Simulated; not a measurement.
# CrTe3: one candidate of a structure search

Where does this trial cell of CrTe3 go when cell and atoms are let free?

Method: DFT PBE, scalar-relativistic, plane waves, PAW.

## 1. The system as given

The structure is hexagonal, space group P6/mmm (No. 191). Conventional cell: a = 4.994 Å, b = 4.994 Å, c = 5.186 Å, α = 90.00°, β = 90.00°, γ = 120.00°. Cr (site symmetry 6/mmm) is surrounded by 6 Te at 2.50 Å. Te (site symmetry mmm) is surrounded by 4 Te at 2.50 Å and 2 Cr at 2.50 Å.

As a file:

```cif
data_structure
_symmetry_space_group_name_H-M 'P6/mmm'
_symmetry_Int_Tables_number 191
_cell_length_a 4.9942
_cell_length_b 4.9942
_cell_length_c 5.1856
_cell_angle_alpha 90.000
_cell_angle_beta 90.000
_cell_angle_gamma 120.000
_cell_volume 112.01
loop_
_atom_site_label
_atom_site_type_symbol
_atom_site_symmetry_multiplicity
_atom_site_Wyckoff_symbol
_atom_site_fract_x
_atom_site_fract_y
_atom_site_fract_z
_atom_site_occupancy
Cr1 Cr 1 a 0.00000 0.00000 0.00000 1
Te1 Te 3 f 0.50000 0.00000 0.00000 1
```

Recipe of the guess: random cell by space group and Wyckoff sites (P6/mmm, No. 191). Lengths come from tabulated atomic sizes and are only a guess.

## 2. A first look at the guess

The input, input.yaml:

```yaml
crystal:
  lattice:
    - [4.99423546, 0.0, 0.0]
    - [-2.49711773, 4.32513478, 0.0]
    - [0.0, 0.0, 5.18559621]
  atoms:
    - { symbol: Cr, position: [0.0, 0.0, 0.0], spin: 3.0 }
    - { symbol: Te, position: [0.5, 0.0, 0.0] }
    - { symbol: Te, position: [0.0, 0.5, 0.0] }
    - { symbol: Te, position: [0.5, 0.5, 0.0] }
basis:
  ecutwfc: 420
kpoints:
  mp_grid: { grid: [6, 6, 4] }
hamiltonian:
  xc: pbe
scf:
  occupations: { method: gaussian, width: 0.1 }
  lower_state_search: "off"
output:
  forces: true
  stress: true
  eigenvalues: true
  populations: true
magnetization:
  spin_polarized: true
```

The run is started by

```
dft run input.yaml --threads 1 --pin off --max-ram 2560MiB --backend cpu --events-out ev --progress --plain --runs-dir out
```

The log of the run (excerpt; [...] marks lines left out):

```text
[...]
SCF converged after 12 iterations
an eigenvalue changed by more than its tolerance at an iteration that met the thresholds in force, so the SCF went on 1 time: the last check found none over its tolerance
Magnetization: 3.3750 μB (32.6875 up, 29.3125 down)
Absolute magnetization: 3.5783 μB (∫|ρ↑−ρ↓|, with the PAW one-centre terms)
Spin contamination: 0.1066 ħ² per cell (⟨S²⟩ above its minimum at these occupations)
Per-site moments (μB) at R_I (Å): [(2.782024429771082, 1.0300610635248475), (-0.011102993509231275, 1.0300610635248475), (-0.011102993509230366, 1.0300610635248475), (-0.01110299350923054, 1.0300610635248475)]
Free energy (F): -24305.422563 eV
[...]
--- Forces (eV/Å), atoms counted from 1 ---
  atom   1  Cr    -0.00000000     0.00000000     0.00000000
  atom   2  Te     0.00000000     0.00000000     0.00000000
  atom   3  Te     0.00000000     0.00000000     0.00000000
  atom   4  Te     0.00000000     0.00000000     0.00000000
[...]
--- Stress (GPa, compression-positive) ---
       86.687375       0.000000       0.000000
        0.000000      86.687375       0.000000
        0.000000       0.000000      -0.281146
  P = ⅓ Tr σ = 57.6979 GPa (576.979 kbar)
--- Band table (eV; the first three rows and the last of 42) ---
[...]
--- Löwdin populations: 4 sites ---
  site symbol       q [e]    m [muB]
     0     Cr     13.9463     3.2700
     1     Te     15.8066     0.0094
     2     Te     15.8066     0.0094
     3     Te     15.8066     0.0094
  spilling = 0.010225 (of n_electrons = 62.000000)
```

Wall time 15 s (1 thread of Arm Neoverse V2, shared host); peak memory 0.45 GiB.

Per atom:

| atom | moment in the atom's sphere (μB) | Löwdin electrons |
| --- | --- | --- |
| Cr1 | 2.78 | 13.95 |
| Te2 | -0.01 | 15.81 |
| Te3 | -0.01 | 15.81 |
| Te4 | -0.01 | 15.81 |

The Löwdin counts miss 0.63 of the 62 electrons, which the atomic orbitals do not span, so they are no charges.

Read-out: pressure 57.7 GPa, largest force 0.00 eV/Å, gap on this mesh none (metal). A cheap, loose relaxation comes first.

## 3. Rough relaxation on the coarse mesh

input.yaml: that of step 2 with these lines changed.

```diff
@@ -26 +26,6 @@
   spin_polarized: true
+relax:
+  adjacent_minimum: "off"
+  f_tol: 0.04
+  max_steps: 70
+  cell: { stress_tol: 0.4 }
```

The run is started by

```
dft run input.yaml --threads 1 --pin off --max-ram 2560MiB --backend cpu --events-out ev --progress --plain --runs-dir out
```

The log of the run:

```text
Warning: RAYON_NUM_THREADS=1 ignored (pool sized by the plan → 1); use --threads N
Engine: dft, aarch64-unknown-linux-gnu
Pseudopotentials: kind: paw
Pseudopotential: Cr, paw, valence charge 14, recommended cutoff 420 eV (normal), Cr.paw
Pseudopotential: Te, paw, valence charge 16, recommended cutoff 420 eV (normal), Te.paw
Functional definition: PBE
  parameter kappa = 0.804
  parameter beta = 0.06672455060314922
  exchange = pbe_x(kappa = kappa, mu = beta*pi^2/3)
  correlation = pbe_c(beta = beta)
Crystal: 4 atoms, lattice volume = 112.013 Å³
Basis set: ecut = 420 eV, 2195 PW (Γ), exchange–correlation on 72×72×72 points (8 copies of the dense FFT grid, shifted against one another)
Bands: 39, of which v1, the nominal top of the filled ones, is band 31 counted from 1 (30 counted from 0)
Symmetry: 24 space group operations
Space group: P6/mmm (ITA 191), of the structure as read, at distance tolerance 4.8e-5 Å
Magnetic group: BNS 191.233 (UNI 1463), of the structure as read, at distance tolerance 4.8e-5 Å
k-points: 21 of 144
Non-local potential: Cr, projectors of the file, l = 0: 3, l = 1: 2, l = 2: 3, l = 3: 1
Non-local potential: Te, projectors of the file, l = 0: 2, l = 1: 2, l = 2: 2, l = 3: 2
PAW form: soft (Blöchl's): semilocal exchange-correlation on the pseudo side does not see the compensation charge
PAW one-centre angular grid: Cr, 590 points (default); XC on 64 Gauss nodes
PAW one-centre angular grid: Te, 590 points (default); XC on 64 Gauss nodes
Initial density: superposition of atomic densities (chi_scale 0.1, normalization cell)
Starting moments: Σ|m| = 3 μB on 1 of 4 sites
Initial wavefunctions: pseudopotential atomic-orbital guess
Functional: x = pbe(κ = 0.804, μ = 0.2195149727645171), c = pbe(β = 0.06672455060314922)
iter 1 solved again at ethr=1.94e-3 eV; its pass at ethr=3.10e-3 eV (dr2=1.20e0 eV) is discarded
SCF iter   1: F=—  HF=-24305.580089 eV  |F-HF|=—  |Δ(HF+E_count)|=         —  Δρ=2.27e-2 (↑1.21e-2 ↓2.27e-2)  dr2=1.22e0  dr2_m=9.83e-2  M=3.234 μB ∫|m|=3.336 μB  β_m=0.30  ethr=1.94e-3  ⟨swp⟩=1.0  Hψ=9211  notcnv=0
preconditioner: auto → none  [metal: Δε(μ)=0.063 eV  Ē_g=9.536 eV  σ=0.100 eV  W_gap=0.31  n_scr=22 (ndim 8)  ℏωp=17.2 eV  f_vac=0.258  D(μ)=2.75/eV (n_scr^D=20)  sad-step TF]
SCF iter   2: F=—  HF=-24305.479966 eV  |F-HF|=—  |Δ(HF+E_count)|=   1.00e-1  Δρ=1.37e-2 (↑1.24e-2 ↓1.37e-2)  dr2=4.97e-1  dr2_m=1.18e-1  M=3.305 μB ∫|m|=3.427 μB  β_m=0.30  ethr=1.94e-3  ⟨swp⟩=2.2  Hψ=2159  notcnv=0
Mixer restart at iter 2: flushing history
spin-set hold released at iteration 2 (the charge has settled, or the pull on large starting moments outlasts its swing): the magnetisation degrees of freedom join the quasi-Newton model from the next iteration; the mixer history was flushed
SCF iter   3: F=—  HF=-24305.409843 eV  |F-HF|=—  |Δ(HF+E_count)|=   7.01e-2  Δρ=1.27e-2 (↑6.12e-3 ↓1.27e-2)  dr2=2.53e-1  dr2_m=5.59e-2  M=3.326 μB ∫|m|=3.464 μB  β_m=0.40  ethr=8.02e-4  ⟨swp⟩=2.0  Hψ=2287  notcnv=0  defer=58
SCF iter   4: F=—  HF=-24305.459826 eV  |F-HF|=—  |Δ(HF+E_count)|=   5.00e-2  Δρ=1.73e-2 (↑1.73e-2 ↓5.51e-3)  dr2=5.87e-1  dr2_m=7.00e-2  M=3.384 μB ∫|m|=3.527 μB  β_m=0.35  ethr=4.09e-4  ⟨swp⟩=2.7  Hψ=3288  notcnv=0  defer=89
SCF iter   5: F=—  HF=-24305.416845 eV  |F-HF|=—  |Δ(HF+E_count)|=   4.30e-2  Δρ=3.45e-3 (↑3.45e-3 ↓2.71e-3)  dr2=6.55e-3  dr2_m=8.58e-3  M=3.356 μB ∫|m|=3.536 μB  β_m=0.54  ethr=4.09e-4  ⟨swp⟩=2.2  Hψ=2280  notcnv=0  defer=93
SCF iter   6: F=—  HF=-24305.422729 eV  |F-HF|=—  |Δ(HF+E_count)|=   5.88e-3  Δρ=1.55e-3 (↑1.55e-3 ↓3.88e-4)  dr2=3.38e-3  dr2_m=7.31e-4  M=3.375 μB ∫|m|=3.566 μB  β_m=0.54  ethr=1.06e-5  ⟨swp⟩=2.2  Hψ=2555  notcnv=0  defer=93
SCF iter   7: F=—  HF=-24305.422567 eV  |F-HF|=—  |Δ(HF+E_count)|=   1.62e-4  Δρ=5.10e-4 (↑5.10e-4 ↓1.22e-4)  dr2=3.11e-4  dr2_m=8.24e-5  M=3.374 μB ∫|m|=3.569 μB  β_m=0.73  ethr=5.46e-6  ⟨swp⟩=1.6  Hψ=1668  notcnv=0  defer=94
SCF iter   8: F=—  HF=-24305.422550 eV  |F-HF|=—  |Δ(HF+E_count)|=   1.67e-5  Δρ=1.10e-4 (↑1.10e-4 ↓6.33e-5)  dr2=3.72e-6  dr2_m=7.08e-6  M=3.375 μB ∫|m|=3.570 μB  β_m=0.86  ethr=5.02e-7  ⟨swp⟩=2.0  Hψ=1831  notcnv=0  defer=94
SCF iter   9: F=—  HF=-24305.422564 eV  |F-HF|=—  |Δ(HF+E_count)|=   1.36e-5  Δρ=2.59e-5 (↑2.59e-5 ↓1.39e-5)  dr2=2.23e-6  dr2_m=2.30e-7  M=3.375 μB ∫|m|=3.571 μB  β_m=0.75  ethr=5.99e-9  ⟨swp⟩=2.9  Hψ=3003  notcnv=0  defer=95
SCF iter  10: F=—  HF=-24305.422563 eV  |F-HF|=—  |Δ(HF+E_count)|=   5.30e-7  Δρ=2.65e-5 (↑2.65e-5 ↓5.65e-6)  dr2=5.18e-7  dr2_m=2.56e-7  M=3.375 μB ∫|m|=3.571 μB  β_m=0.87  ethr=3.60e-9  ⟨swp⟩=2.0  Hψ=2764  notcnv=0  defer=95
iter 11 did not close the SCF: its close was put off until two iterations running show no level that it waits for move by more than its bar (scf_convergence_deferred on its scf_iter line)
SCF iter  11: F=-24305.422563 eV  HF=-24305.422563 eV  |F-HF|=2.89e-8  |Δ(HF+E_count)|=   2.14e-9  Δρ=3.10e-6 (↑3.10e-6 ↓1.57e-6)  dr2=3.35e-8  dr2_m=1.13e-9  M=3.375 μB ∫|m|=3.571 μB  β_m=0.93  ethr=1.61e-10  ⟨swp⟩=9.7  Hψ=7552  notcnv=0
iter 12 did not close the SCF: its close was put off until two iterations running show no level that it waits for move by more than its bar (scf_convergence_deferred on its scf_iter line)
SCF iter  12: F=-24305.422563 eV  HF=-24305.422563 eV  |F-HF|=2.01e-9  |Δ(HF+E_count)|=   2.60e-9  Δρ=8.12e-7 (↑8.12e-7 ↓5.16e-7)  dr2=2.11e-9  dr2_m=5.79e-11  M=3.375 μB ∫|m|=3.571 μB  β_m=0.88  ethr=5.41e-11  ⟨swp⟩=2.0  Hψ=3880  notcnv=0
SCF iter  13: F=-24305.422563 eV  HF=-24305.422563 eV  |F-HF|=4.87e-10  |Δ(HF+E_count)|=  1.16e-10  Δρ=4.27e-7 (↑4.27e-7 ↓1.64e-7)  dr2=4.98e-10  dr2_m=1.97e-11  M=3.375 μB ∫|m|=3.571 μB  ethr=3.41e-12  ⟨swp⟩=1.0  Hψ=4398  notcnv=0
SCF 1 converged in 13 iterations: F = -24305.422563 eV  dr2 = 4.98e-10
relax step   1: F+E_penalty+E_count = -24305.42256343 eV  Δ(F+E_penalty+E_count) = +0.000e0 eV  max|allowed force component| = 2.945e-29 eV/Å  Δτ_max = 0.0000 Å  P = +57.698 GPa  Ω = 112.013 Å³  (13 SCF iters, dr2 threshold 1.00e-7 eV, accepted)
[... from here on, the SCF cycles and remarks between the steps are left out ...]
relax step   2: F+E_penalty+E_count = -24310.13603430 eV  Δ(F+E_penalty+E_count) = -4.713e0 eV  max|allowed force component| = 4.207e-30 eV/Å  Δτ_max = 0.0000 Å  P = +34.059 GPa  Ω = 123.176 Å³  energy of the carried Pulay correction = -3.205e-3 eV  (10 SCF iters, dr2 threshold 4.00e-7 eV, accepted)
relax step   3: F+E_penalty+E_count = -24312.94077505 eV  Δ(F+E_penalty+E_count) = -2.805e0 eV  max|allowed force component| = 3.155e-30 eV/Å  Δτ_max = 0.0000 Å  P = +18.262 GPa  Ω = 134.855 Å³  energy of the carried Pulay correction = -6.267e-3 eV  (9 SCF iters, dr2 threshold 4.00e-7 eV, accepted)
relax step   4: F+E_penalty+E_count = -24314.45658072 eV  Δ(F+E_penalty+E_count) = -1.516e0 eV  max|allowed force component| = 8.480e-30 eV/Å  Δτ_max = 0.0000 Å  P = +8.295 GPa  Ω = 143.004 Å³  energy of the carried Pulay correction = -8.435e-3 eV  (10 SCF iters, dr2 threshold 4.00e-7 eV, accepted)
relax step   5: F+E_penalty+E_count = -24314.99085077 eV  Δ(F+E_penalty+E_count) = -5.343e-1 eV  max|allowed force component| = 2.104e-30 eV/Å  Δτ_max = 0.0000 Å  P = +0.633 GPa  Ω = 155.388 Å³  energy of the carried Pulay correction = -1.126e-2 eV  (8 SCF iters, dr2 threshold 4.00e-7 eV, accepted)
relax step   6: F+E_penalty+E_count = -24315.02975610 eV  Δ(F+E_penalty+E_count) = -3.891e-2 eV  max|allowed force component| = 2.761e-30 eV/Å  Δτ_max = 0.0000 Å  P = -0.157 GPa  Ω = 151.168 Å³  energy of the carried Pulay correction = -1.056e-2 eV  (8 SCF iters, dr2 threshold 4.00e-7 eV, accepted)
relax step   7: F+E_penalty+E_count = -24315.08668508 eV  Δ(F+E_penalty+E_count) = -5.693e-2 eV  max|allowed force component| = 4.536e-30 eV/Å  Δτ_max = 0.0000 Å  P = -0.444 GPa  Ω = 144.046 Å³  energy of the carried Pulay correction = -9.234e-3 eV  (8 SCF iters, dr2 threshold 4.00e-7 eV, accepted)
relax step   8: F+E_penalty+E_count = -24315.17544633 eV  Δ(F+E_penalty+E_count) = -8.876e-2 eV  max|allowed force component| = 1.578e-30 eV/Å  Δτ_max = 0.0000 Å  P = -0.637 GPa  Ω = 136.610 Å³  energy of the carried Pulay correction = -7.736e-3 eV  (8 SCF iters, dr2 threshold 4.00e-7 eV, accepted)
relax step   9: F+E_penalty+E_count = -24315.26505939 eV  Δ(F+E_penalty+E_count) = -8.961e-2 eV  max|allowed force component| = 1.630e-29 eV/Å  Δτ_max = 0.0000 Å  P = -0.620 GPa  Ω = 129.007 Å³  energy of the carried Pulay correction = -6.085e-3 eV  (7 SCF iters, dr2 threshold 4.00e-7 eV, accepted)
relax step  10: F+E_penalty+E_count = -24315.34534794 eV  Δ(F+E_penalty+E_count) = -8.029e-2 eV  max|allowed force component| = 3.953e-30 eV/Å  Δτ_max = 0.0000 Å  P = -0.075 GPa  Ω = 121.179 Å³  energy of the carried Pulay correction = -4.246e-3 eV  (7 SCF iters, dr2 threshold 4.00e-7 eV, accepted)
relax step  11: F+E_penalty+E_count = -24315.39098716 eV  Δ(F+E_penalty+E_count) = -4.564e-2 eV  max|allowed force component| = 3.418e-30 eV/Å  Δτ_max = 0.0000 Å  P = +0.763 GPa  Ω = 113.844 Å³  energy of the carried Pulay correction = -2.414e-3 eV  (8 SCF iters, dr2 threshold 4.00e-7 eV, accepted)
relax step  12: F+E_penalty+E_count = -24315.39518568 eV  Δ(F+E_penalty+E_count) = -4.199e-3 eV  max|allowed force component| = 1.367e-29 eV/Å  Δτ_max = 0.0000 Å  P = +0.124 GPa  Ω = 113.459 Å³  energy of the carried Pulay correction = -2.353e-3 eV  (6 SCF iters, dr2 threshold 4.00e-7 eV, accepted)
relax step  13: F+E_penalty+E_count = -24315.63775127 eV  Δ(F+E_penalty+E_count) = -2.426e-1 eV  max|allowed force component| = 1.157e-29 eV/Å  Δτ_max = 0.0000 Å  P = +3.270 GPa  Ω = 113.459 Å³  stress off target by 4.74e0 GPa  SCF on the basis re-selected at this cell (its energy is not comparable with the rows above)  (8 SCF iters)
relax step  14: F+E_penalty+E_count = -24315.71903956 eV  Δ(F+E_penalty+E_count) = -8.129e-2 eV  max|allowed force component| = 7.363e-30 eV/Å  Δτ_max = 0.0000 Å  P = +1.317 GPa  Ω = 116.094 Å³  energy of the carried Pulay correction = -5.287e-4 eV  (7 SCF iters, dr2 threshold 4.00e-7 eV, accepted)
relax step  15: F+E_penalty+E_count = -24315.85713812 eV  Δ(F+E_penalty+E_count) = -1.381e-1 eV  max|allowed force component| = 8.152e-30 eV/Å  Δτ_max = 0.0000 Å  P = +0.977 GPa  Ω = 113.732 Å³  energy of the carried Pulay correction = -8.144e-5 eV  (8 SCF iters, dr2 threshold 4.00e-7 eV, accepted)
relax step  16: F+E_penalty+E_count = -24315.83127964 eV  Δ(F+E_penalty+E_count) = +2.586e-2 eV  max|allowed force component| = 2.367e-30 eV/Å  Δτ_max = 0.0000 Å  P = -0.071 GPa  Ω = 117.242 Å³  energy of the carried Pulay correction = -8.030e-4 eV  (7 SCF iters, dr2 threshold 4.00e-7 eV, rejected (line search))
relax step  17: F+E_penalty+E_count = -24315.87322247 eV  Δ(F+E_penalty+E_count) = -1.608e-2 eV  max|allowed force component| = 3.918e-30 eV/Å  Δτ_max = 0.0000 Å  P = +0.286 GPa  Ω = 115.402 Å³  energy of the carried Pulay correction = -4.028e-4 eV  (9 SCF iters, accepted)
relax step  18: F+E_penalty+E_count = -24315.87400282 eV  Δ(F+E_penalty+E_count) = -7.804e-4 eV  max|allowed force component| = 4.856e-30 eV/Å  Δτ_max = 0.0000 Å  P = +0.291 GPa  Ω = 115.402 Å³  stress off target by 3.20e-1 GPa  SCF on the basis re-selected at this cell (its energy is not comparable with the rows above)  (6 SCF iters)
basis re-selected at this cell: Δ(F+E_penalty+E_count) = -7.804e-4 eV, ΔP = +0.006 GPa vs the last step (what re-selecting the basis moved, of the pressure what is left beyond the Pulay correction that the steps carried, after the strain that the cell walked since its last selection, with what the two solves' SCF thresholds leave and, on support functions, any second-order correction that the steps lacked; it is no measure of the basis error at this ecutwfc). This SCF's stress stands 3.20e-1 GPa from its target on what of the cell is left free (relax.cell.stress_tol is 4.00e-1 GPa) and its largest allowed force component is 4.86e-30 eV/Å (relax.f_tol is 4.00e-2 eV/Å): within both
SCF converged after 6 iterations
Magnetization: 4.5434 μB (33.2717 up, 28.7283 down)
Absolute magnetization: 4.9657 μB (∫|ρ↑−ρ↓|, with the PAW one-centre terms)
Spin contamination: 0.2129 ħ² per cell (⟨S²⟩ above its minimum at these occupations)
Per-site moments (μB) at R_I (Å): [(4.254484784309039, 1.3161812527951045), (-0.03793433059543704, 1.3161812527951045), (-0.03793433059543507, 1.3161812527951045), (-0.037934330595435266, 1.3161812527951045)]
Free energy (F): -24315.874003 eV
Harris-Foulkes:  -24315.874003 eV  (|F-HF|=1.46e-11)
Internal energy: -24315.865780 eV  (E = F + TS)
E sigma→0 (E₀):  -24315.869891 eV
Entropy (-TS):   -0.008223 eV (-2.056 meV/atom)
Fermi energy:    10.018803 eV
--- Per-component energies (eV) ---
  E_band       = -1004.629483
  E_kinetic    = 882.258326
  E_local      = -5264.478699  (includes V_loc(G=0)·N_el)
  E_nonlocal   = -843.565150
  E_hartree    = 3047.441716
  E_xc         = -509.308196
  E_vxc        = -486.000064  (∫ρ·V_xc dr)
  E_paw        = -15187.802725  (= ΣΔE_a)
  E_vpaw       = -1387.727440  (= ΣTr[D̂ρ^β])
  E_aug_tail   = -0.000126  (compensation charges beyond the density's cutoff)
  E_ewald      = -6440.410926
  E_smearing   = -0.008223  (= −TS)
  E_closure    = -0.000000  (closes the sum)
  Σ components = -24315.874003   (vs F -24315.874003, Δ=0.00e0)
--- Forces (eV/Å), atoms counted from 1 ---
  atom   1  Cr     0.00000000     0.00000000     0.00000000
  atom   2  Te     0.00000000    -0.00000000    -0.00000000
  atom   3  Te    -0.00000000     0.00000000     0.00000000
  atom   4  Te     0.00000000     0.00000000    -0.00000000
  max |Σ_I F_I| component: 1.42e-29 eV/Å
--- Stress (GPa, compression-positive) ---
        0.276961       0.000000      -0.000000
       -0.000000       0.276961      -0.000000
       -0.000000      -0.000000       0.320246
  P = ⅓ Tr σ = 0.2914 GPa (2.914 kbar)
--- Band table (eV; the first three rows and the last of 42) ---
  k-point 0 ↑: bands = ["-62.6252", "-34.0356", "-34.0214", "-34.0214", "-27.3269", "-27.3066", "-27.3066", "-27.2660", "-27.2660", "-27.2546", "-27.2370", "-27.2370", "-27.2353", "-27.2094", "-27.1954", "-27.1954", "-27.1822", "-27.1822", "-27.1755", "-3.5688", "-0.9616", "-0.9616", "3.5422", "4.9411", "4.9411", "7.1985", "8.7393", "8.7563", "8.7563", "9.0616", "9.0616", "10.7507", "10.7749", "11.8100", "11.8100", "12.8097", "12.8097", "15.8798", "16.6932"]
[... 3 lines left out ...]
--- Relaxed structure (16 steps of the walk, 15 accepted, 2 SCFs on fresh bases) ---
  F+E_penalty+E_count = -24315.87400282 eV   max|allowed force component| = 4.856e-30 eV/Å   (the final SCF, on the basis selected at the relaxed cell)
  cell:  # Å, volume = 115.4021 Å³
    - [6.38148486203687, 1.259568445004147e-33, 0.0]
    - [-3.190742431018435, 5.526528004389764, 0.0]
    - [0.0, 0.0, 3.2721992505949173]
  atoms:
    - { symbol: Cr, position: [-7.144585308964739e-36, 5.498043529780862e-35, 0.0] }
    - { symbol: Te, position: [0.5, 7.028103323994418e-35, 0.0] }
    - { symbol: Te, position: [0.0, 0.5, 0.0] }
    - { symbol: Te, position: [0.5, 0.5, 0.0] }
--- Löwdin populations: 4 sites ---
  site symbol       q [e]    m [muB]
     0     Cr     13.6041     4.6608
     1     Te     16.0530    -0.0558
     2     Te     16.0530    -0.0558
     3     Te     16.0530    -0.0558
  spilling = 0.003822 (of n_electrons = 62.000000)
```

Run time: 3.1 min. Hardware: 1 thread of Arm Neoverse V2, shared host; peak memory 0.48 GiB.

Relaxation path:

```
step  E - E(step 1) (eV/cell)  largest force component (eV/Å)  pressure (GPa)  volume (Å³)
   1                   0.0000                          0.0000           57.70       112.01
   2                  -4.7135                          0.0000           34.06       123.18
   3                  -7.5182                          0.0000           18.26       134.86
   4                  -9.0340                          0.0000            8.30       143.00
   5                  -9.5683                          0.0000            0.63       155.39
   6                  -9.6072                          0.0000           -0.16       151.17
   7                  -9.6641                          0.0000           -0.44       144.05
   8                  -9.7529                          0.0000           -0.64       136.61
   9                  -9.8425                          0.0000           -0.62       129.01
  10                  -9.9228                          0.0000           -0.07       121.18
  11                  -9.9684                          0.0000            0.76       113.84
  12                  -9.9726                          0.0000            0.12       113.46
  13                 -10.2152                          0.0000            3.27       113.46
  14                 -10.2965                          0.0000            1.32       116.09
  15                 -10.4346                          0.0000            0.98       113.73
  16                 -10.4087                          0.0000           -0.07       117.24
  17                 -10.4507                          0.0000            0.29       115.40
  18                 -10.4514                          0.0000            0.29       115.40
```

Step 1 is the start. Steps 13, 18 each repeat the geometry before them on a plane-wave basis chosen anew, so the energy can jump there without any move. Step 16 was tried and not accepted.

|  | before | after | change |
| --- | --- | --- | --- |
| a (Å) | 4.994 | 6.381 | +27.8 % |
| b (Å) | 4.994 | 6.381 | +27.8 % |
| c (Å) | 5.186 | 3.272 | -36.9 % |
| volume (Å³/atom) | 28.00 | 28.85 | +3.0 % |
| shortest distance (Å) | 2.497 | 3.191 | +27.8 % |
| space group (0.01 Å) | P6/mmm | P6/mmm | same |

Forces and stress were held to the start's 24 operations: a distortion of lower symmetry was not tested.

By site:

| atom | moment in the atom's sphere (μB) | Löwdin electrons |
| --- | --- | --- |
| Cr1 | 4.25 | 13.60 |
| Te2 | -0.04 | 16.05 |
| Te3 | -0.04 | 16.05 |
| Te4 | -0.04 | 16.05 |

The Löwdin counts miss 0.24 of the 62 electrons, which the atomic orbitals do not span, so they are no charges.

(Part 1 of 3 ends here.)
